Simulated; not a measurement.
# C: one candidate of a structure search, part 3 of 3

Aim: relax a trial structure of C and see where it ends.

DFT PBE, scalar-relativistic, plane waves, PAW. The steps go on from the part before.

## Step 5: Spin check on a coarse mesh

Input file input.yaml:

```yaml
crystal:
  lattice:
    - [1.6259772955, 0.0, 0.0]
    - [0.0, 1.6259772955, 0.0]
    - [0.0, 0.0, 3.749638785]
  atoms:
    - { symbol: C, position: [0.0, 0.0, 0.5], spin: 1.0 }
basis:
  ecutwfc: 420
kpoints:
  mp_grid: { grid: [10, 10, 4] }
hamiltonian:
  xc: pbe
scf:
  occupations: { method: gaussian, width: 0.1 }
  lower_state_search: "off"
output:
  forces: true
  stress: true
  eigenvalues: true
  populations: true
magnetization:
  spin_polarized: true
```

On the command line:

```bash
$ dft run input.yaml --threads 1 --pin off --max-ram 2560MiB --backend cpu --events-out ev --progress --plain --runs-dir out
```

The program printed, cut to the lines that bear on the results:

```text
[...]
SCF converged after 15 iterations
Magnetization: -0.0000 μB (2.0000 up, 2.0000 down)
Absolute magnetization: 0.0000 μB (∫|ρ↑−ρ↓|, with the PAW one-centre terms)
Spin contamination: 0.0000 ħ² per cell (⟨S²⟩ above its minimum at these occupations)
Per-site moments (μB) at R_I (Å): [(-3.0060108585075184e-7, 0.67071563439375)]
Free energy (F): -248.404821 eV
[...]
E sigma→0 (E₀):  -248.404156 eV
[...]
       -6.271001       0.000000       0.000000
        0.000000      -6.271001       0.000000
        0.000000       0.000000       0.149963
  P = ⅓ Tr σ = -4.1307 GPa (-41.307 kbar)
--- Band table (eV; the first three rows and the last of 126) ---
  k-point 0 ↑: bands = ["-13.7759", "-0.8810", "9.5848", "21.0318", "21.0318", "28.9428", "37.3825"]
[...]
--- Löwdin populations: 1 site ---
  site symbol       q [e]    m [muB]
     0      C      3.9653    -0.0000
  spilling = 0.008663 (of n_electrons = 4.000000)
```

It took 1.4 s on 1 thread of Intel Xeon at 2.70GHz, shared host; peak memory 0.26 GiB.

Per atom:

```csv
atom,Löwdin electrons
C1,3.97
```

The same cell is solved with trial moments on C. The largest site moment that stays is 0.00 μB and the cell's total 0.00 μB. The workflow keeps spin only above 0.25 μB on a site, so the next run goes without spin.

## Step 6: Full relaxation

The end of the coarse run is made exact in the group found at a tolerance of 0.06 Å and reduced to its primitive cell, now 1 atoms.

Input file input.yaml:

```yaml
crystal:
  lattice:
    - [1.6259772955, 0.0, 0.0]
    - [0.0, 1.6259772955, 0.0]
    - [0.0, 0.0, 3.749638785]
  atoms:
    - { symbol: C, position: [0.0, 0.0, 0.5] }
basis:
  ecutwfc: 420
kpoints:
  mp_grid: { grid: [34, 34, 14] }
hamiltonian:
  xc: pbe
scf:
  occupations: { method: gaussian, width: 0.1 }
output:
  forces: true
  stress: true
  eigenvalues: true
relax:
  adjacent_minimum: "off"
  f_tol: 0.01
  max_steps: 80
  cell: { stress_tol: 0.05 }
```

On the command line:

```bash
$ dft run input.yaml --threads 1 --pin off --max-ram 2560MiB --backend cpu --events-out ev --progress --plain --runs-dir out
```

The program printed:

```text
Warning: RAYON_NUM_THREADS=1 ignored (pool sized by the plan → 1); use --threads N
Engine: dft, x86_64-unknown-linux-gnu
Pseudopotentials: kind: paw
Pseudopotential: C, paw, valence charge 4, recommended cutoff 420 eV (normal), C.paw
Functional definition: PBE
  parameter kappa = 0.804
  parameter beta = 0.06672455060314922
  exchange = pbe_x(kappa = kappa, mu = beta*pi^2/3)
  correlation = pbe_c(beta = beta)
Crystal: 1 atoms, lattice volume = 9.913 Å³
Basis set: ecut = 420 eV, 193 PW (Γ), exchange–correlation on 24×24×54 points (8 copies of the dense FFT grid, shifted against one another)
Bands: 6, of which v1, the nominal top of the filled ones, is band 2 counted from 1 (1 counted from 0)
Symmetry: 16 space group operations
Space group: P4/mmm (ITA 123), of the structure as read, at distance tolerance 2.1e-5 Å
k-points: 1368 of 16184
Non-local potential: C, projectors of the file, l = 0: 2, l = 1: 2, l = 2: 1
PAW form: soft (Blöchl's): semilocal exchange-correlation on the pseudo side does not see the compensation charge
PAW one-centre angular grid: C, 110 points (default); XC on 64 Gauss nodes
Initial density: superposition of atomic densities (neutral atoms: chi_scale 0, normalization atom), corrected by the library's trained network
Initial wavefunctions: pseudopotential atomic-orbital guess
Functional: x = pbe(κ = 0.804, μ = 0.2195149727645171), c = pbe(β = 0.06672455060314922)
SCF iter   1: F=—  HF=-248.336703 eV  |F-HF|=—  |Δ(HF+E_count)|=         —  Δρ=9.73e-3  dr2=5.39e-3  ethr=1.77e-3  ⟨swp⟩=5.0  Hψ=66457  notcnv=0
preconditioner: auto → LDOS  [metal: Δε(μ)=0.004 eV  Ē_g=20.838 eV  σ=0.100 eV  W_gap=0.02  n_scr=2 (ndim 8)  ℏωp=23.6 eV  f_vac=0.034  D(μ)=0.35/eV (n_scr^D=2)  β→1.0]
SCF iter   2: F=—  HF=-248.339276 eV  |F-HF|=—  |Δ(HF+E_count)|=   2.57e-3  Δρ=1.75e-3  dr2=2.13e-4  ethr=1.35e-4  ⟨swp⟩=2.6  Hψ=24653  notcnv=0  defer=13
SCF iter   3: F=—  HF=-248.339338 eV  |F-HF|=—  |Δ(HF+E_count)|=   6.22e-5  Δρ=3.18e-4  dr2=5.05e-6  ethr=5.32e-6  ⟨swp⟩=2.1  Hψ=10337  notcnv=0  defer=13
SCF iter   4: F=—  HF=-248.339337 eV  |F-HF|=—  |Δ(HF+E_count)|=   1.07e-6  Δρ=2.27e-5  dr2=1.77e-8  ethr=1.26e-7  ⟨swp⟩=1.5  Hψ=9004  notcnv=0  defer=13
iter 5 did not close the SCF: its close was put off for the readings that it lacked (scf_convergence_deferred on its scf_iter line)
SCF iter   5: F=-248.339337 eV  HF=-248.339337 eV  |F-HF|=5.31e-10  |Δ(HF+E_count)|=   2.17e-8  Δρ=3.32e-6  dr2=2.23e-10  ethr=4.42e-10  ⟨swp⟩=2.2  Hψ=10750  notcnv=0  defer=13
SCF iter   6: F=-248.339337 eV  HF=-248.339337 eV  |F-HF|=9.38e-13  |Δ(HF+E_count)|=  5.74e-10  Δρ=2.59e-7  dr2=1.42e-12  ethr=5.58e-12  ⟨swp⟩=1.1  Hψ=23628  notcnv=0
SCF 1 converged in 6 iterations: F = -248.339337 eV  dr2 = 1.42e-12
relax step   1: F+E_penalty+E_count = -248.33933736 eV  Δ(F+E_penalty+E_count) = +0.000e0 eV  max|allowed force component| = 0.000e0 eV/Å  Δτ_max = 0.0000 Å  P = -0.377 GPa  Ω = 9.913 Å³  (6 SCF iters, dr2 threshold 1.00e-7 eV, accepted)
Crystal: 1 atoms, lattice volume = 9.949 Å³
Initial density: handed on by an earlier stage of this run
Initial wavefunctions: those handed on with the density
iter 1 solved again at ethr=3.63e-7 eV; its pass at ethr=3.10e-3 eV (dr2=1.45e-5 eV) is discarded
SCF iter   1: F=—  HF=-248.339347 eV  |F-HF|=—  |Δ(HF+E_count)|=         —  Δρ=2.64e-4  dr2=1.06e-5  ethr=3.63e-7  ⟨swp⟩=2.2  Hψ=79919  notcnv=0
preconditioner: auto → LDOS  [metal: Δε(μ)=0.003 eV  Ē_g=20.871 eV  σ=0.100 eV  W_gap=0.02  n_scr=2 (ndim 8)  ℏωp=23.5 eV  f_vac=0.105  D(μ)=0.33/eV (n_scr^D=2)  β→1.0]
SCF iter   2: F=—  HF=-248.339342 eV  |F-HF|=—  |Δ(HF+E_count)|=   5.38e-6  Δρ=7.91e-5  dr2=2.46e-7  ethr=2.64e-7  ⟨swp⟩=2.0  Hψ=10542  notcnv=0
SCF iter   3: F=-248.339342 eV  HF=-248.339342 eV  |F-HF|=3.17e-9  |Δ(HF+E_count)|=   1.26e-7  Δρ=9.95e-6  dr2=1.22e-8  ethr=2.50e-9  ⟨swp⟩=4.8  Hψ=41639  notcnv=0
SCF 2 converged in 3 iterations: F = -248.339342 eV  dr2 = 1.22e-8
relax step   2: F+E_penalty+E_count = -248.33934199 eV  Δ(F+E_penalty+E_count) = -4.638e-6 eV  max|allowed force component| = 0.000e0 eV/Å  Δτ_max = 0.0000 Å  P = -0.135 GPa  Ω = 9.949 Å³  energy of the carried Pulay correction = -1.097e-4 eV  (3 SCF iters, dr2 threshold 1.00e-7 eV, accepted)
Crystal: 1 atoms, lattice volume = 10.075 Å³
iter 1 solved again at ethr=5.89e-6 eV; its pass at ethr=3.10e-3 eV (dr2=2.36e-4 eV) is discarded
SCF iter   1: F=—  HF=-248.339148 eV  |F-HF|=—  |Δ(HF+E_count)|=         —  Δρ=1.00e-3  dr2=1.82e-4  ethr=5.89e-6  ⟨swp⟩=2.1  Hψ=82475  notcnv=0
preconditioner: auto → LDOS  [metal: Δε(μ)=0.005 eV  Ē_g=20.811 eV  σ=0.100 eV  W_gap=0.03  n_scr=2 (ndim 8)  ℏωp=23.4 eV  f_vac=0.122  D(μ)=0.33/eV (n_scr^D=2)  β→1.0]
SCF iter   2: F=—  HF=-248.339097 eV  |F-HF|=—  |Δ(HF+E_count)|=   5.03e-5  Δρ=3.20e-4  dr2=3.76e-6  ethr=4.54e-6  ⟨swp⟩=2.0  Hψ=10506  notcnv=0
SCF iter   3: F=—  HF=-248.339092 eV  |F-HF|=—  |Δ(HF+E_count)|=   5.41e-6  Δρ=3.45e-5  dr2=1.75e-7  ethr=2.50e-9  ⟨swp⟩=6.3  Hψ=45281  notcnv=0
SCF iter   4: F=-248.339092 eV  HF=-248.339092 eV  |F-HF|=2.12e-9  |Δ(HF+E_count)|=   4.35e-9  Δρ=5.05e-6  dr2=4.32e-9  ethr=2.50e-9  ⟨swp⟩=5.0  Hψ=41386  notcnv=0
SCF 3 converged in 4 iterations: F = -248.339092 eV  dr2 = 4.32e-9
relax step   3: F+E_penalty+E_count = -248.33909194 eV  Δ(F+E_penalty+E_count) = +2.501e-4 eV  max|allowed force component| = 0.000e0 eV/Å  Δτ_max = 0.0000 Å  P = +0.176 GPa  Ω = 10.075 Å³  energy of the carried Pulay correction = -5.008e-4 eV  (4 SCF iters, dr2 threshold 1.00e-7 eV, accepted)
[... from here on, the SCF cycles and remarks between the steps are left out ...]
relax step   4: F+E_penalty+E_count = -248.33903028 eV  Δ(F+E_penalty+E_count) = +6.165e-5 eV  max|allowed force component| = 0.000e0 eV/Å  Δτ_max = 0.0000 Å  P = +0.073 GPa  Ω = 10.096 Å³  energy of the carried Pulay correction = -5.687e-4 eV  (3 SCF iters, dr2 threshold 1.00e-7 eV, accepted)
relax step   5: F+E_penalty+E_count = -248.33901120 eV  Δ(F+E_penalty+E_count) = +1.908e-5 eV  max|allowed force component| = 0.000e0 eV/Å  Δτ_max = 0.0000 Å  P = -0.004 GPa  Ω = 10.103 Å³  energy of the carried Pulay correction = -5.887e-4 eV  (2 SCF iters, dr2 threshold 2.74e-8 eV, accepted)
relax step   6: F+E_penalty+E_count = -248.33972536 eV  Δ(F+E_penalty+E_count) = -7.142e-4 eV  max|allowed force component| = 0.000e0 eV/Å  Δτ_max = 0.0000 Å  P = +0.091 GPa  Ω = 10.103 Å³  stress off target by 2.01e-1 GPa  SCF on the basis re-selected at this cell (its energy is not comparable with the rows above)  (4 SCF iters)
relax step   7: F+E_penalty+E_count = -248.33945653 eV  Δ(F+E_penalty+E_count) = +2.688e-4 eV  max|allowed force component| = 0.000e0 eV/Å  Δτ_max = 0.0000 Å  P = +0.048 GPa  Ω = 10.217 Å³  energy of the carried Pulay correction = -3.621e-4 eV  (4 SCF iters, dr2 threshold 1.00e-7 eV, accepted)
relax step   8: F+E_penalty+E_count = -248.33930492 eV  Δ(F+E_penalty+E_count) = +1.516e-4 eV  max|allowed force component| = 0.000e0 eV/Å  Δτ_max = 0.0000 Å  P = -0.002 GPa  Ω = 10.266 Å³  energy of the carried Pulay correction = -5.223e-4 eV  (4 SCF iters, dr2 threshold 8.83e-9 eV, accepted)
relax step   9: F+E_penalty+E_count = -248.33988568 eV  Δ(F+E_penalty+E_count) = -5.808e-4 eV  max|allowed force component| = 0.000e0 eV/Å  Δτ_max = 0.0000 Å  P = +0.035 GPa  Ω = 10.266 Å³  stress off target by 1.07e-1 GPa  SCF on the basis re-selected at this cell (its energy is not comparable with the rows above)  (4 SCF iters)
relax step  10: F+E_penalty+E_count = -248.33966119 eV  Δ(F+E_penalty+E_count) = +2.245e-4 eV  max|allowed force component| = 0.000e0 eV/Å  Δτ_max = 0.0000 Å  P = +0.016 GPa  Ω = 10.349 Å³  energy of the carried Pulay correction = -2.583e-4 eV  (4 SCF iters, dr2 threshold 2.85e-8 eV, accepted)
relax step  11: F+E_penalty+E_count = -248.33958502 eV  Δ(F+E_penalty+E_count) = +7.617e-5 eV  max|allowed force component| = 0.000e0 eV/Å  Δτ_max = 0.0000 Å  P = -0.001 GPa  Ω = 10.373 Å³  energy of the carried Pulay correction = -3.362e-4 eV  (6 SCF iters, accepted)
relax step  12: F+E_penalty+E_count = -248.33993898 eV  Δ(F+E_penalty+E_count) = -3.540e-4 eV  max|allowed force component| = 0.000e0 eV/Å  Δτ_max = 0.0000 Å  P = +0.009 GPa  Ω = 10.373 Å³  stress off target by 5.39e-2 GPa  SCF on the basis re-selected at this cell (its energy is not comparable with the rows above)  (4 SCF iters)
relax step  13: F+E_penalty+E_count = -248.33978853 eV  Δ(F+E_penalty+E_count) = +1.505e-4 eV  max|allowed force component| = 0.000e0 eV/Å  Δτ_max = 0.0000 Å  P = +0.003 GPa  Ω = 10.425 Å³  energy of the carried Pulay correction = -1.606e-4 eV  (4 SCF iters, dr2 threshold 7.27e-9 eV, accepted)
iter 1 solved again at ethr=4.26e-7 eV; its pass at ethr=3.10e-3 eV (dr2=1.70e-5 eV) is discarded
SCF iter   1: F=—  HF=-248.339963 eV  |F-HF|=—  |Δ(HF+E_count)|=         —  Δρ=2.84e-5  dr2=1.11e-8  ethr=4.26e-7  ⟨swp⟩=2.0  Hψ=89024  notcnv=0
eigensolver tolerance schedule: the retry pair's looser diagonalisation over-reported the residual by 1528.37 of it (diagonalisation noise at 0.27 of the residual, at the tolerance the schedule requests for it); recorded, not acted on — ethr = c·dr2/N_el stays at c = 1.0e-1
preconditioner: auto → LDOS  [metal: Δε(μ)=0.004 eV  Ē_g=20.627 eV  σ=0.100 eV  W_gap=0.02  n_scr=2 (ndim 8)  ℏωp=23.0 eV  f_vac=0.166  D(μ)=0.33/eV (n_scr^D=2)  β→1.0]
SCF iter   2: F=—  HF=-248.339947 eV  |F-HF|=—  |Δ(HF+E_count)|=   1.51e-5  Δρ=3.51e-6  dr2=1.62e-9  ethr=2.78e-10  ⟨swp⟩=2.4  Hψ=11574  notcnv=0
SCF iter   3: F=—  HF=-248.339947 eV  |F-HF|=—  |Δ(HF+E_count)|=   8.01e-9  Δρ=9.21e-7  dr2=7.50e-11  ethr=4.05e-11  ⟨swp⟩=2.3  Hψ=10721  notcnv=0
SCF iter   4: F=-248.339947 eV  HF=-248.339947 eV  |F-HF|=5.97e-13  |Δ(HF+E_count)|=  2.59e-10  Δρ=1.24e-7  dr2=7.60e-13  ethr=1.00e-12  ⟨swp⟩=5.2  Hψ=25341  notcnv=0
SCF 14 converged in 4 iterations: F = -248.339947 eV  dr2 = 7.60e-13
relax step  14: F+E_penalty+E_count = -248.33994746 eV  Δ(F+E_penalty+E_count) = -1.589e-4 eV  max|allowed force component| = 0.000e0 eV/Å  Δτ_max = 0.0000 Å  P = +0.005 GPa  Ω = 10.425 Å³  stress off target by 2.91e-2 GPa  SCF on the basis re-selected at this cell (its energy is not comparable with the rows above)  (4 SCF iters)
basis re-selected at this cell: Δ(F+E_penalty+E_count) = -1.589e-4 eV, ΔP = +0.002 GPa vs the last step (what re-selecting the basis moved, of the pressure what is left beyond the Pulay correction that the steps carried, after the strain that the cell walked since its last selection, with what the two solves' SCF thresholds leave and, on support functions, any second-order correction that the steps lacked; it is no measure of the basis error at this ecutwfc). This SCF's stress stands 2.91e-2 GPa from its target on what of the cell is left free (relax.cell.stress_tol is 5.00e-2 GPa) and its largest allowed force component is 0.00e0 eV/Å (relax.f_tol is 1.00e-2 eV/Å): within both
SCF converged after 4 iterations
Free energy (F): -248.339947 eV
Harris-Foulkes:  -248.339947 eV  (|F-HF|=5.97e-13)
Internal energy: -248.338293 eV  (E = F + TS)
E sigma→0 (E₀):  -248.339120 eV
Entropy (-TS):   -0.001654 eV (-1.654 meV/atom)
Fermi energy:    4.987000 eV
--- Per-component energies (eV) ---
  E_band       = -11.106665
  E_kinetic    = 86.026328
  E_local      = -179.835005  (includes V_loc(G=0)·N_el)
  E_nonlocal   = 27.399821
  E_hartree    = 59.632669
  E_xc         = -47.163813
  E_vxc        = -58.363820  (∫ρ·V_xc dr)
  E_paw        = -98.390993  (= ΣΔE_a)
  E_vpaw       = -5.599343  (= ΣTr[D̂ρ^β])
  E_aug_tail   = 0.000005  (compensation charges beyond the density's cutoff)
  E_ewald      = -96.007306
  E_smearing   = -0.001654  (= −TS)
  E_closure    = -0.000000  (closes the sum)
  Σ components = -248.339947   (vs F -248.339947, Δ=0.00e0)
--- Forces (eV/Å), atoms counted from 1 ---
  atom   1  C     -0.00000000     0.00000000     0.00000000
  max |Σ_I F_I| component: 1.08e-32 eV/Å
--- Stress (GPa, compression-positive) ---
       -0.007121       0.000000       0.000000
        0.000000      -0.007121       0.000000
        0.000000       0.000000       0.029052
  P = ⅓ Tr σ = 0.0049 GPa (0.049 kbar)
--- Band table (eV; the first three rows and the last of 1368) ---
  k-point 0: bands = ["-14.1543", "-1.5158", "8.8135", "20.7313", "20.7313", "26.0751"]
  k-point 1: bands = ["-14.1506", "-1.5631", "8.9653", "20.7315", "20.7315", "25.5359"]
  k-point 2: bands = ["-14.1403", "-1.6913", "9.4054", "20.7322", "20.7322", "24.2531"]
  k-point 1367: bands = ["2.2195", "2.2195", "12.7613", "13.6647", "19.1488", "29.6192"]
--- Relaxed structure (10 steps of the walk, 10 accepted, 4 SCFs on fresh bases) ---
  F+E_penalty+E_count = -248.33994746 eV   max|allowed force component| = 0.000e0 eV/Å   (the final SCF, on the basis selected at the relaxed cell)
  cell:  # Å, volume = 10.4253 Å³
    - [1.6245555687833575, -4.5554594874792505e-36, 0.0]
    - [-4.5554594874792505e-36, 1.6245555687833575, 0.0]
    - [0.0, 0.0, 3.9502147628864663]
  atoms:
    - { symbol: C, position: [0.0, 0.0, 0.49999999999999994] }
```

It took 92 s on 1 thread of Intel Xeon at 2.70GHz, shared host; peak memory 0.46 GiB.

Relaxation path:

```csv
step,energy from step 1 (eV/cell),largest force component (eV/Å),pressure (GPa),volume (Å³)
1,0.0000,0.0000,-0.38,9.91
2,0.0000,0.0000,-0.14,9.95
3,0.0002,0.0000,0.18,10.07
4,0.0003,0.0000,0.07,10.10
5,0.0003,0.0000,0.00,10.10
6,-0.0004,0.0000,0.09,10.10
7,-0.0001,0.0000,0.05,10.22
8,0.0000,0.0000,0.00,10.27
9,-0.0005,0.0000,0.03,10.27
10,-0.0003,0.0000,0.02,10.35
11,-0.0002,0.0000,0.00,10.37
12,-0.0006,0.0000,0.01,10.37
13,-0.0005,0.0000,0.00,10.43
14,-0.0006,0.0000,0.00,10.43
```

Step 1 is the start. Steps 6, 9, 12, 14 each repeat the geometry before them on a plane-wave basis chosen anew, so the energy can jump there without any move. The walk judges its steps with a correction for the finite basis (Pulay term) that this column leaves out, so accepted steps can climb here and lower ones be refused.

|  | before | after | change |
| --- | --- | --- | --- |
| a (Å) | 1.626 | 1.625 | -0.1 % |
| b (Å) | 1.626 | 1.625 | -0.1 % |
| c (Å) | 3.750 | 3.950 | +5.3 % |
| volume (Å³/atom) | 9.91 | 10.43 | +5.2 % |
| shortest distance (Å) | 1.626 | 1.625 | -0.1 % |
| space group (0.01 Å) | P4/mmm | P4/mmm | same |

The run keeps the 16 symmetry operations of the start, so it could not have lowered the symmetry.

## Step 7: A further run, with the input changed

Input file input.yaml:

```yaml
crystal:
  lattice:
    - [1.6245555688, 0.0, 0.0]
    - [0.0, 1.6245555688, 0.0]
    - [0.0, 0.0, 3.9502147629]
  atoms:
    - { symbol: C, position: [0.0, 0.0, 0.5] }
basis:
  ecutwfc: 420
kpoints:
  mp_grid: { grid: [34, 33, 15] }
hamiltonian:
  xc: pbe
scf:
  occupations: { method: gaussian, width: 0.1 }
  max_iter: 80
output:
  forces: true
  eigenvalues: true
  stress: true
```

On the command line:

```bash
$ dft run input.yaml --threads 1 --pin off --max-ram 2560MiB --backend cpu --events-out ev --progress --plain --runs-dir out
```

The program printed, cut to the lines that bear on the results:

```text
Warning: crystal.symmetry: narrowed to the stabiliser of the k-point mesh — unitary ops 16 → 8; excluded 8 operations that carry a point of the 34×33×15 mesh (shift [0, 0, 0]) off the mesh (the run samples exactly the mesh kpoints.mp_grid names, as under crystal.symmetry.detect: false, [...]
Warning: RAYON_NUM_THREADS=1 ignored (pool sized by the plan → 1); use --threads N
[...]
Pseudopotentials: kind: paw
Pseudopotential: C, paw, valence charge 4, recommended cutoff 420 eV (normal), C.paw
Functional definition: PBE
[...]
Crystal: 1 atoms, lattice volume = 10.425 Å³
[...]
SCF converged after 6 iterations
Free energy (F): -248.338254 eV
[...]
E sigma→0 (E₀):  -248.337463 eV
Entropy (-TS):   -0.001583 eV (-1.583 meV/atom)
Fermi energy:    5.010013 eV
[...]
--- Forces (eV/Å), atoms counted from 1 ---
  atom   1  C      0.00000000     0.00000000     0.00000000
[...]
--- Stress (GPa, compression-positive) ---
        1.167462      -0.000000       0.000000
       -0.000000      -1.817115       0.000000
        0.000000       0.000000       0.059526
  P = ⅓ Tr σ = -0.1967 GPa (-1.967 kbar)
--- Band table (eV; the first three rows and the last of 2448) ---
  k-point 0: bands = ["-14.1666", "-1.5213", "8.8182", "20.7157", "20.7166", "26.0748"]
[...]
```

Run time: 9.3 s. Hardware: 1 thread of Intel Xeon at 2.70GHz, shared host; peak memory 0.51 GiB.

## Step 8: Can this result be trusted?

The program finished normally, with warnings (symmetry narrowed by mesh). Its log warns: «crystal.symmetry: narrowed to the stabiliser of the k-point mesh — unitary ops 16 → 8; excluded 8 operations that carry a point of the 34×33×15 mesh (shift [0, 0 ...»

In the input, kpoints.mp_grid.grid is [34, 33, 15]. Unequal divisions along equivalent axes break the crystal's symmetry in the sampling.

To undo it: set kpoints.mp_grid.grid to [34, 34, 14].

```csv
run,ending,energy change,pressure (GPa),gap (eV),force (eV/Å),cycles,time
step 6,converged,0,0.0,0.00,0.00,-,92 s
altered,converged,+1.7 meV/atom,-0.2,0.00,0.00,6,9.3 s
```

Changing the k-point mesh moves the energy by +1.7 meV/atom. The energy is not variational in the mesh, so the sign tells nothing.

## Step 9: Results

The summary covers parts 1 to 3. Changes of volume or cell count from the first structure of part 1.

| quantity | value |
| --- | --- |
| symmetry at the end (tolerance 0.05 Å) | space group P4/mmm (No. 123) |
| conventional cell | a = 1.625 Å, b = 1.625 Å, c = 3.950 Å, α = 90.00°, β = 90.00°, γ = 90.00° |
| volume | 10.43 Å³/atom |
| energy over the standard state | +2.61 eV/atom |
| gap on the mesh | none (metal) |

What this shows: The symmetry goes from space group Pmmn (No. 59) to space group P4/mmm (No. 123), and the volume per atom grows by 157.4 % from the first guess. It lies above the element's standard state, so it is metastable at best. No finished test with a distortion of lower symmetry is shown, so the end may be a saddle point. Where a structure here is layered, its layers are held mostly by dispersion, which this level lacks, so their spacing and the stiffness across them are unreliable there. Other magnetic orders were not searched.
